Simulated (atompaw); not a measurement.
**A PAW (atompaw) potential for lanthanum, from input to tests**

Task: generate the file, and judge it by its logarithmic derivatives, its ghosts and its cutoff.

Program: atompaw 4.2.0.5. Reference atom: PBE, scalar-relativistic, spherical and spin-unpolarised. All values are calculated.

### 1 Starting point

The settings as typed:

- element: lanthanum (La, Z = 57)
- type: PAW
- frozen core: [Kr] 4d10
- valence charge: 11
- reference configuration: 4f0 5s2 5p6 5d1 6s2 6p0
- partial waves: 5s (bound): rc 2.52 bohr; 6s (bound): rc 3.52 bohr; 5p (bound): rc 3.04 bohr; 6p (bound, empty): rc 3.52 bohr; 5d (bound): rc 3.52 bohr; 5d channel at 0.2 Ry: rc 3.52 bohr; 4f (bound, empty): rc 1.76 bohr; 4f channel at 0.1 Ry: rc 1.76 bohr
- local potential: troulliermartins scheme with l = 4 at 0 Ry, radius 3.46 bohr
- core correction: smooth core density matched at 2.92 bohr
- augmentation charge: gaussian compensation charge, radius 3.22 bohr; PAW radius 3.52 bohr; waves and projectors: custom polynom2 7 10 vanderbiltortho

An earlier all-electron run gives the scale for the radii.

All-electron outer shells of the reference configuration (PBE, scalar-relativistic, ld1.x):

```tsv
shell	level (eV)	outermost node (bohr)	outermost maximum (bohr)
4p	-200.00	0.34	0.63
4d	-103.85	0.32	0.68
5s	-38.92	0.77	1.41
5p	-22.40	0.83	1.58
4f	-4.35	–	0.75
6s	-3.68	1.86	3.84
5d	-3.09	0.95	2.21
6p	-1.35	2.21	4.93
```

### 2 Generating the potential

Input file La.input:

```
La 57
GGA-PBE scalarrelativistic loggrid 2001 logderivrange -5 5 251
6 6 5 4 0 0
6 1 0
5 2 1
4 3 0
0 0 0
c
c
c
c
v
v
c
c
c
v
v
c
c
v
v
3
3.52 3.22 3.46 2.92
n
n
y
0.2
n
y
0.1
n
custom polynom2 7 10 vanderbiltortho gaussian
4 0 troulliermartins
2.52
3.52
3.04
3.52
3.52
3.52
1.76
1.76
PWSCFOUT
UPFDX 0.0125d0 UPFXMIN -7.d0 UPFZMESH 57.d0
END
```

The run is started by

```
$ atompaw < La.input > La.log
```

Output in the file La (summary file):

```text
 Completed calculations for La (AE)

 Exchange-correlation type: GGA, Perdew-Burke-Ernzerhof

 Radial integration grid is logarithmic 
 r0 =   1.1779470E-04 h =   6.7142977E-03   n =      2001 rmax =   8.0000000E+01

 Scalar relativistic calculation

 AEatom converged in  34 iterations
   nz     =  57.00
   delta  =       8.186973944717E-15

 All Electron Orbital energies:         
  n  l      occupancy      energy
  1  0      2.0000000E+00 -2.8482624E+03
  2  0      2.0000000E+00 -4.5341349E+02
  3  0      2.0000000E+00 -9.6979951E+01
  4  0      2.0000000E+00 -1.9584330E+01
  5  0      2.0000000E+00 -2.8608766E+00
  6  0      2.0000000E+00 -2.7044798E-01
  2  1      6.0000000E+00 -4.0635997E+02
  3  1      6.0000000E+00 -8.1956789E+01
  4  1      6.0000000E+00 -1.4699570E+01
  5  1      6.0000000E+00 -1.6464004E+00
  6  1      0.0000000E+00 -9.9352956E-02
  3  2      1.0000000E+01 -6.0379653E+01
  4  2      1.0000000E+01 -7.6327052E+00
  5  2      1.0000000E+00 -2.2713922E-01
  4  3      0.0000000E+00 -3.1934720E-01

 Total energy
   Total                    :   -16986.57077795511213

 ---
 Completed calculations for La (SC)

 Exchange-correlation type: GGA, Perdew-Burke-Ernzerhof

 Radial integration grid is logarithmic 
 r0 =   1.1779470E-04 h =   6.7142977E-03   n =      2001 rmax =   8.0000000E+01

 Scalar relativistic calculation

 SCatom converged in   4 iterations
   nz     =  57.00
   delta  =       4.136035787363E-15

 Valence Electron Orbital energies:         
  n  l      occupancy      energy
   5  0      2.0000000E+00 -2.8608766E+00
   6  0      2.0000000E+00 -2.7044798E-01
   5  1      6.0000000E+00 -1.6464004E+00
   6  1      0.0000000E+00 -9.9352955E-02
   5  2      1.0000000E+00 -2.2713922E-01
   4  3      0.0000000E+00 -3.1934720E-01

 Total energy
   Total                    :   -16986.57077792681957
   Valence                  :     -457.86625580544967

 PAW parameters: 
       lmax =            3
         rc =    3.5248795151819072     
        irc =         1536
   rc_shape =    3.2302429055772270     
    rc_vloc =    3.4778601609807018     
    rc_core =    2.9207458383672038     
   Vloc: Norm-conserving Troullier-Martins with l= 4;e=   0.0000E+00
   Projector type: improved polynomial pseudization + Vanderbilt ortho.
   Gaussian compensation charge shape with gausstol =   1.0000E-04

 Number of basis functions     8
 No.   n  nodes  l      Energy         Cp coeff         Occ
  1    5    4    0   -0.2860877E+01  0.1301550E+02  0.2000000E+01
  2    6    5    0   -0.2704480E+00 -0.5043583E+01  0.2000000E+01
  3    5    3    1   -0.1646400E+01  0.1625245E+02  0.6000000E+01
  4    6    4    1   -0.9935295E-01 -0.4966843E+02  0.0000000E+00
  5    5    2    2   -0.2271392E+00 -0.2340005E+02  0.1000000E+01
  6  999    3    2    0.2000000E+00 -0.1947989E-02  0.0000000E+00
  7    4    0    3   -0.3193472E+00  0.4815846E+02  0.0000000E+00
  8  999    1    3    0.1000000E+00  0.1386055E+03  0.0000000E+00

 Eigenvalues of overlap operator (in the basis of projectors):
    1        7.43934010E-04
    2        5.63612289E-01
    3        1.87558105E+00
    4        1.01573119E+01
    5        1.98841300E+02
    6        1.68783102E+03
    7        1.60362109E+05
    8        3.61969839E+05

 Orbital leakage outside PAW augmentation regions
   orb  is_core?  %out_of_sphere
   1 0    T           0.00
   2 0    T           0.00
   3 0    T          -0.00
   4 0    T           0.00
   5 0    F           0.24
   6 0    F          71.08
   2 1    T           0.00
   3 1    T           0.00
   4 1    T           0.00
   5 1    F           1.42
   6 1    F          90.48
   3 2    T           0.00
   4 2    T           0.00
   5 2    F          28.33
   4 3    F           1.15

 Summary of PAW energies
   Total valence energy     :   -457.86623560300228
   Smooth energy            :      9.89460469664473
   One center               :   -467.76084029964699
   Smooth kinetic           :      4.08476061103280
   Vloc energy              :     -0.29241684554434
   Smooth exch-corr         :     -2.71089531358787
   One-center xc            :   -403.46485469398652
```

It took 11 s on 1 thread of Intel Xeon 6975P-C, shared host.

Partial waves on a coarse radial grid (AE all-electron, PS pseudo):

| r (bohr) | 6p AE | 6p PS | 4f AE | 4f PS |
| --- | --- | --- | --- | --- |
| 0.135 | -0.0347 | 0.0003 | 0.0817 | 0.0003 |
| 0.271 | -0.0473 | 0.0012 | 0.3722 | 0.0039 |
| 0.406 | 0.0707 | 0.0026 | 0.6572 | 0.0172 |
| 0.542 | 0.1160 | 0.0047 | 0.8378 | 0.0462 |
| 0.677 | 0.0766 | 0.0074 | 0.9112 | 0.0946 |
| 0.812 | -0.0009 | 0.0109 | 0.9124 | 0.1647 |
| 0.948 | -0.0803 | 0.0151 | 0.8726 | 0.2553 |
| 1.083 | -0.1418 | 0.0202 | 0.8139 | 0.3527 |
| 1.218 | -0.1801 | 0.0262 | 0.7484 | 0.4381 |
| 1.354 | -0.1957 | 0.0334 | 0.6819 | 0.4996 |
| 1.489 | -0.1916 | 0.0416 | 0.6181 | 0.5386 |
| 1.625 | -0.1719 | 0.0512 | 0.5573 | 0.5445 |
| 1.760 | -0.1411 | 0.0622 | 0.5014 | 0.5014 |
| 1.895 | -0.1026 | 0.0747 | 0.4501 | 0.4501 |
| 2.031 | -0.0592 | 0.0891 | 0.4032 | 0.4032 |
| 2.166 | -0.0139 | 0.1053 | 0.3613 | 0.3613 |
| 2.302 | 0.0322 | 0.1236 | 0.3234 | 0.3234 |
| 2.437 | 0.0772 | 0.1438 | 0.2899 | 0.2899 |
| 2.572 | 0.1205 | 0.1661 | 0.2601 | 0.2601 |
| 2.708 | 0.1618 | 0.1905 | 0.2334 | 0.2334 |
| 2.843 | 0.2003 | 0.2165 | 0.2099 | 0.2099 |
| 2.978 | 0.2359 | 0.2438 | 0.1891 | 0.1891 |
| 3.114 | 0.2689 | 0.2719 | 0.1705 | 0.1705 |
| 3.249 | 0.2988 | 0.2995 | 0.1540 | 0.1540 |
| 3.385 | 0.3260 | 0.3261 | 0.1393 | 0.1393 |
| 3.520 | 0.3502 | 0.3502 | 0.1263 | 0.1263 |

### 3 Scattering by logarithmic derivatives

Taken from the files of the generation run. The phase is arctan(r·u′/u) with u = r·R, unwrapped, with energies in Ry. A pole is an energy at which the radial function vanishes at the test radius. The pseudo phase is shifted by a multiple of π to meet the all-electron one at the reference energy. Levels narrower than the energy grid can be missing from the poles. The last column is the largest difference on the grid between −1 and +1 Ry.

| channel | radius (bohr) | reference (Ry) | poles AE | poles PS | window around the reference with phases within 0.05 rad (Ry) | largest difference near zero (rad) |
| --- | --- | --- | --- | --- | --- | --- |
| s | 3.52 | -0.27 | -2.84, 1.42 | -2.84, 0.68, 3.36 | below 0.0 | 0.451 |
| p | 3.52 | -0.10 | -1.57, 2.33 | -1.57, 1.59 | below 0.3 | 0.127 |
| d | 3.52 | -0.23 | 0.20, 4.00 | 0.20, 4.38 | below 1.5 | 0.003 |
| f | 3.52 | -0.32 | -0.29, 2.29 | -0.29, 2.41 | below 3.0 | 0.021 |

Phases (rad) along the scan:

| E (Ry) | s AE | s PS | d AE | d PS |
| --- | --- | --- | --- | --- |
| -5.00 | 1.433 | 1.431 | 1.441 | 1.442 |
| -4.52 | 1.423 | 1.421 | 1.434 | 1.435 |
| -4.04 | 1.412 | 1.409 | 1.426 | 1.427 |
| -3.56 | 1.395 | 1.392 | 1.416 | 1.417 |
| -3.08 | 1.351 | 1.347 | 1.403 | 1.404 |
| -2.60 | -1.742 | -1.745 | 1.386 | 1.387 |
| -2.12 | -1.788 | -1.794 | 1.363 | 1.364 |
| -1.64 | -1.837 | -1.844 | 1.327 | 1.328 |
| -1.16 | -1.920 | -1.929 | 1.259 | 1.260 |
| -0.68 | -2.122 | -2.131 | 1.052 | 1.052 |
| -0.20 | -3.014 | -3.016 | -0.971 | -0.971 |
| 0.28 | -4.290 | -4.368 | -1.607 | -1.607 |
| 0.76 | -4.575 | -4.772 | -1.768 | -1.767 |
| 1.24 | -4.684 | -6.573 | -1.972 | -1.963 |
| 1.72 | -4.752 | -7.615 | -2.735 | -2.604 |
| 2.20 | -4.812 | -7.744 | -4.182 | -4.058 |
| 2.68 | -4.885 | -7.803 | -4.504 | -4.450 |
| 3.16 | -5.015 | -7.841 | -4.616 | -4.578 |
| 3.64 | -5.438 | -7.870 | -4.678 | -4.645 |
| 4.12 | -7.033 | -7.897 | -4.723 | -4.691 |
| 4.60 | -7.558 | -7.924 | -4.764 | -4.731 |

### 4 Cutoff and ghost test in a Bessel basis

This step uses the generator's waves and projectors in a separate script. Basis: spherical Bessel functions vanishing at 20 bohr, q² up to the cutoff; potential fixed at the reference.

All-electron valence levels (Ry): 5s -2.8609, 6s -0.2704, 5p -1.6464, 6p -0.0994, 5d -0.2271, 4f -0.3193. The lowest levels of each channel (Ry) by cutoff; the last column sums, over occupied levels, occupation times the distance from the level at 400 Ry. A positive value at high cutoff is not a bound level.

| cutoff (Ry) | s #1 | s #2 | p #1 | p #2 | d #1 | f #1 | Σ f·Δε (mRy) |
| --- | --- | --- | --- | --- | --- | --- | --- |
| 8 | -2.8449 | -0.2703 | -1.6351 | -0.0992 | -0.2235 | 0.0888 | 103.5 |
| 12 | -2.8546 | -0.2704 | -1.6431 | -0.0993 | -0.2250 | 0.0881 | 34.7 |
| 21 | -2.8597 | -0.2704 | -1.6458 | -0.0993 | -0.2267 | -0.2882 | 6.6 |
| 30 | -2.8601 | -0.2705 | -1.6462 | -0.0993 | -0.2270 | -0.3137 | 2.8 |
| 45 | -2.8607 | -0.2705 | -1.6463 | -0.0993 | -0.2271 | -0.3154 | 0.8 |
| 55 | -2.8608 | -0.2705 | -1.6464 | -0.0993 | -0.2271 | -0.3155 | 0.4 |
| 400 | -2.8609 | -0.2705 | -1.6464 | -0.0993 | -0.2271 | -0.3192 | 0.0 |

The sum stays within 10 mRy from 21 Ry and within 1 mRy from 45 Ry. The sum leaves out empty levels, which can need more. Ghost test: no level below the all-electron spectrum of its channel (s, p, d, f tested).

### 5 Outcome

```
                                                quantity                                              value
               cutoffs for 10 and 1 mRy, occupied levels                                    21 Ry and 45 Ry
                                            bound ghosts                                         none found
largest phase difference near zero energy, channels read                                          0.451 rad
         lowest eigenvalue of the overlap (Bessel basis)                                          0.410 (s)
        share of valence orbitals outside the PAW sphere  5s 0 %, 6s 71 %, 5p 1 %, 6p 90 %, 5d 28 %, 4f 1 %
                                                UPF file                                            written
```

In words: The potential is soft on the atom at that tolerance: the looser tolerance needs 21 Ry. The slowest occupied level is 5s: taken alone it needs 30 Ry to come within 1 mRy, against 18 Ry for 5p. That counts occupied waves only; other projectors can need more. It is free of bound ghosts as far as tested. Of the channels read, s scatters worst near zero energy, by up to 0.45 rad. In the p channel the atom's pole at 2.33 Ry sits lower, at 1.59 Ry, in the pseudo curve. All of this concerns the isolated atom, not yet a solid.
